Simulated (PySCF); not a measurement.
**H6N2SSi2: geometry, spin-spin couplings**

Wanted: the spin-spin couplings of H6N2SSi2 (`S[SiH]1N[SiH2]N1`), by calculation.

Computed with PySCF 2.14.0, with density-fitted response routines of our own, on a single molecule in the gas phase. Atoms count from 0, in the outputs and in this text.

## 1. The molecule as given

11 atoms, charge 0, multiplicity 1; geometry from: GFN2-xTB. The atoms were then displaced at random by about 0.01 Å, so the start is not that level's minimum.

Bonds of the start (Å): S0–Si1 2.16, Si1–N2 1.74, N2–Si3 1.70, Si3–N4 1.72, N4–Si1 1.74, S0–H5 1.31, Si1–H6 1.45, N2–H7 1.00, Si3–H8 1.43, Si3–H9 1.50, N4–H10 1.00.

## 2. Geometry optimisation at PBE0-D3(BJ)/def2-SVP

What the job is given:

```
{"job": {"xc": "PBE0", "basis": "def2-SVP", "d3": "d3bj", "grid": 1, "shake": 0.01, "kind": "geom"}, "charge": 0, "multiplicity": 1}
S      2.705080     0.699070     0.145180
Si     0.611670     0.638680     0.674620
N     -0.092240    -0.950510     0.703480
Si    -1.276110    -0.648470    -0.481940
N     -0.502970     0.878010    -0.638080
H      2.592780    -0.073570    -0.908720
H      0.482820     1.476350     1.853050
H      0.077310    -1.702440     1.346780
H     -1.180300    -1.484930    -1.642780
H     -2.654120    -0.555980     0.090590
H     -0.725820     1.697960    -1.157840
```

Started as:

```
OMP_NUM_THREADS=1 python probes_run.py task.json out
```

The driver reads the jobs from task.json and runs them one after another.

Log:

```text
step   0  E = -1089.50773229  max force = 0.029143
step   1  E = -1089.51470555  max force = 0.008066
step   2  E = -1089.51569148  max force = 0.003773
step   3  E = -1089.51590465  max force = 0.001739
step   4  E = -1089.51596218  max force = 0.001044
step   5  E = -1089.51598072  max force = 0.000546
step   6  E = -1089.51598611  max force = 0.000291
optimisation converged
```

It took 58 s on 1 thread of Arm Neoverse N1, shared host; peak memory 0.47 GiB.

Relaxation path:

| step | energy from step 0 (eV) | largest force component (eV/Å) |
| --- | --- | --- |
| 0 | 0.0000 | 1.4986 |
| 1 | -0.1898 | 0.4148 |
| 2 | -0.2166 | 0.1940 |
| 3 | -0.2224 | 0.0894 |
| 4 | -0.2239 | 0.0537 |
| 5 | -0.2245 | 0.0281 |
| 6 | -0.2246 | 0.0150 |

Distances of close pairs at the start and the end, largest changes first:

| bond | before (Å) | after (Å) | change (Å) |
| --- | --- | --- | --- |
| Si3–H8 | 1.434 | 1.498 | +0.063 |
| N2–Si3 | 1.702 | 1.747 | +0.045 |
| S0–H5 | 1.312 | 1.352 | +0.040 |
| Si1–H6 | 1.452 | 1.491 | +0.039 |
| Si3–N4 | 1.718 | 1.748 | +0.030 |
| S0–Si1 | 2.160 | 2.141 | -0.019 |
| N4–H10 | 0.996 | 1.009 | +0.013 |
| N2–H7 | 1.004 | 1.009 | +0.005 |

The final coordinates are the input of the step that follows.

| at the end point | value |
| --- | --- |
| rotational constants (GHz, main isotopes) | 6.307, 1.467, 1.390 |
| dipole moment (D) | 1.40 |

## 3. J couplings: B3LYP/6-31G*

What the job is given:

```
{"job": {"kind": "j", "xc": "B3LYP", "basis": "6-31G*"}, "charge": 0, "multiplicity": 1}
S      2.690992     0.724100     0.031785
Si     0.642973     0.631576     0.649571
N     -0.067963    -0.951197     0.800572
Si    -1.283371    -0.645431    -0.416816
N     -0.565828     0.941392    -0.565139
H      2.497208    -0.064389    -1.049125
H      0.642290     1.501858     1.859634
H      0.200378    -1.767901     1.328330
H     -1.209611    -1.513509    -1.634814
H     -2.701106    -0.665299     0.059339
H     -0.782994     1.757379    -1.117001
```

Method: B3LYP/6-31G* indirect spin-spin coupling, non-relativistic, gas phase.

Log:

```text
coarse grid: 10720 points
cycle   1  E = -1090.3608259527  dE =  5.802e-01  |g| = 6.798e-01  |ddm| = 3.183e+00
cycle   2  E = -1090.2332764580  dE =  1.275e-01  |g| = 1.001e+00  |ddm| = 1.536e+00
cycle   3  E = -1090.4635443945  dE = -2.303e-01  |g| = 8.342e-02  |ddm| = 1.002e+00
cycle   4  E = -1090.4654253462  dE = -1.881e-03  |g| = 2.980e-02  |ddm| = 1.653e-01
cycle   5  E = -1090.4657339461  dE = -3.086e-04  |g| = 3.578e-03  |ddm| = 4.992e-02
cycle   6  E = -1090.4657377712  dE = -3.825e-06  |g| = 1.044e-03  |ddm| = 6.220e-03
final grid: 89816 points
cycle   7  E = -1090.3884977116  dE = -6.022e-06  |g| = 4.018e-03  |ddm| = 1.213e-02
cycle   8  E = -1090.3884921676  dE =  5.544e-06  |g| = 6.391e-03  |ddm| = 9.437e-03
cycle   9  E = -1090.3885014116  dE = -9.244e-06  |g| = 2.365e-04  |ddm| = 5.902e-03
cycle  10  E = -1090.3885014283  dE = -1.676e-08  |g| = 7.120e-05  |ddm| = 4.278e-04
cycle  11  E = -1090.3885014299  dE = -1.594e-09  |g| = 1.493e-05  |ddm| = 1.130e-04
cycle  12  E = -1090.3885014300  dE = -5.116e-11  |g| = 6.679e-06  |ddm| = 2.559e-05
converged SCF energy = -1090.3885014300

Indirect spin-spin couplings (Hz)
  i      j    bonds     total        FC       PSO       DSO        SD
  0 S    1 Si   1     16.003    11.863     5.110    -0.020    -0.950
  0 S    2 N    2     -0.077    -0.093     0.134     0.003    -0.122
  0 S    3 Si   3      0.064     0.118    -0.013     0.014    -0.055
  0 S    4 N    2     -0.086    -0.106     0.132     0.003    -0.115
  0 S    5 H    1     25.338    20.907     4.319     0.111         -
  0 S    6 H    2     15.956    16.214    -0.227    -0.031         -
  0 S    7 H    3     -0.163    -0.131     0.017    -0.050         -
  0 S    9 H    4      0.704     0.803     0.000    -0.099         -
  0 S   10 H    3     -0.176    -0.141     0.021    -0.057         -
  1 Si   2 N    1     17.299    19.156    -2.011     0.060     0.094
  1 Si   3 Si   2     -2.552    -2.492    -0.292     0.006     0.227
  1 Si   4 N    1     17.279    19.154    -2.029     0.060     0.094
  1 Si   5 H    2      4.677     3.958     0.717    -0.061     0.063
  1 Si   6 H    1   -228.657  -228.586     0.891    -0.489    -0.473
  1 Si   7 H    2     -2.869    -3.443     0.420     0.344    -0.190
  1 Si   8 H    3     -0.890    -1.307     0.107     0.266     0.043
  1 Si   9 H    3     -4.002    -4.392     0.084     0.264     0.042
  1 Si  10 H    2     -2.962    -3.550     0.431     0.346    -0.189
  2 N    3 Si   1     17.416    18.921    -1.696     0.052     0.140
  2 N    4 N    2      6.272     6.340    -0.134     0.005     0.060
  2 N    5 H    3     -0.208    -0.178     0.033    -0.053    -0.010
  2 N    6 H    2     -4.482    -4.613     0.030     0.103    -0.002
  2 N    7 H    1    -85.714   -82.403    -2.387    -0.482    -0.442
  2 N    8 H    2     -3.332    -3.436     0.003     0.101     0.000
  2 N    9 H    2     -3.856    -3.956    -0.000     0.104    -0.003
  2 N   10 H    3     -8.688    -8.800    -0.173     0.276     0.008
  3 Si   4 N    1     17.341    18.832    -1.683     0.052     0.140
  3 Si   5 H    4      0.190     0.120     0.083    -0.034     0.020
  3 Si   6 H    3     -1.745    -2.157     0.070     0.301     0.042
  3 Si   7 H    2     -4.281    -4.714     0.289     0.408    -0.264
  3 Si   8 H    1   -196.469  -196.624     0.931    -0.357    -0.419
  3 Si   9 H    1   -202.061  -202.208     0.930    -0.353    -0.431
  3 Si  10 H    2     -4.280    -4.706     0.283     0.409    -0.266
  4 N    5 H    3     -0.293    -0.259     0.037    -0.061    -0.010
  4 N    6 H    2     -4.243    -4.378     0.031     0.105    -0.001
  4 N    7 H    3     -8.599    -8.710    -0.172     0.276     0.008
  4 N    8 H    2     -3.449    -3.549    -0.001     0.103    -0.001
  4 N    9 H    2     -3.764    -3.868     0.004     0.102    -0.002
  4 N   10 H    1    -85.611   -82.302    -2.385    -0.481    -0.443
  5 H    6 H    3      5.387     7.341     0.485    -2.439         -
  5 H    8 H    5      0.498     0.015    -0.210     0.693         -
  5 H    9 H    5     -0.588     0.139     0.331    -1.058         -
  6 H    7 H    3     -1.739    -0.988     0.561    -1.312         -
  6 H    8 H    4      3.583     4.923     0.549    -1.889         -
  6 H    9 H    4     -1.244    -0.673     0.226    -0.797         -
  6 H   10 H    3     -1.643    -0.955     0.505    -1.193         -
  7 H    8 H    3     -1.618    -0.932     0.512    -1.198         -
  7 H    9 H    3     -1.689    -0.881     0.615    -1.423         -
  7 H   10 H    4      8.575     9.853     1.649    -2.927         -
  8 H    9 H    2     36.886    38.294     0.133    -1.541         -
  8 H   10 H    3     -1.746    -0.981     0.581    -1.347         -
  9 H   10 H    3     -1.596    -0.869     0.548    -1.275         -
```

Wall time 24 s (1 thread of Arm Neoverse N1, shared host); peak memory 0.59 GiB.

The basis is not made for couplings: without tight functions at the nuclei these values are rough.

Couplings of 1 Hz or more, nine at most for each number of bonds, with means over like pairs (isotopes 1H, 15N, 33S, 29Si):

| pair | bonds | J (Hz) | Fermi contact (Hz) | dihedral (°) |
| --- | --- | --- | --- | --- |
| Si1–H6 | 1 | -228.7 | -228.6 | – |
| Si3–H9 | 1 | -202.1 | -202.2 | – |
| Si3–H8 | 1 | -196.5 | -196.6 | – |
| N2–H7 | 1 | -85.7 | -82.4 | – |
| S0–H5 | 1 | 25.3 | 20.9 | – |
| N2–Si3 | 1 | 17.4 | 18.9 | – |
| Si1–N2 | 1 | 17.3 | 19.2 | – |
| S0–Si1 | 1 | 16.0 | 11.9 | – |
| H8–H9 | 2 | 36.9 | 38.3 | – |
| S0–H6 | 2 | 16.0 | 16.2 | – |
| N2–N4 | 2 | 6.3 | 6.3 | – |
| Si1–H5 | 2 | 4.7 | 4.0 | – |
| N2–H6 | 2 | -4.4 | -4.5 | – |
| Si3–H7 | 2 | -4.3 | -4.7 | – |
| N2–H9 | 2 | -3.8 | -3.9 | – |
| N2–H8 | 2 | -3.4 | -3.5 | – |
| Si1–H7 | 2 | -2.9 | -3.5 | – |
| N2–H10 | 3 | -8.6 | -8.8 | – |
| H5–H6 | 3 | 5.4 | 7.3 | -179 |
| Si1–H9 | 3 | -4.0 | -4.4 | – |
| Si3–H6 | 3 | -1.7 | -2.2 | – |
| H6–H7 | 3 | -1.7 | -1.0 | -67 |
| H7–H8 | 3 | -1.7 | -1.0 | -57 |
| H7–H9 | 3 | -1.6 | -0.9 | 70 |
| H7–H10 | 4 | 8.6 | 9.9 | – |
| H6–H8 | 4 | 3.6 | 4.9 | – |
| H6–H9 | 4 | -1.2 | -0.7 | – |

The spin-dipole term was solved for some atoms only; pairs without it lack that part.

The response was solved for the nuclei of H, N, Si alone, so couplings that need other nuclei can be missing.

Quadrupole couplings from the field gradients of the same density:

| atom | isotope | eQq/h (MHz) | η |
| --- | --- | --- | --- |
| S0 | 33S | 28.0 | 1.00 |
| N4 | 14N | -3.514 | 0.37 |
| N2 | 14N | -3.514 | 0.37 |

## 4. What came out

| quantity | value |
| --- | --- |
| rotational constants (main isotopes) | 6.31, 1.47, 1.39 GHz |
| largest coupling of the table (B3LYP/6-31G*) | ¹J(Si,H) Si1–H6, -228.7 Hz |

What this shows: Relaxing lowered the energy by 0.225 eV in 6 steps; the close pair that moved most is Si3–H8, from 1.434 to 1.498 Å. Of the pairs tabulated at B3LYP/6-31G*, Si1–H6 couples most strongly (-228.7 Hz; Fermi contact -228.6 Hz). Couplings across rotatable bonds belong to this one conformer; where others are populated, the observed values are averages. Couplings from bases without tight functions are rough.
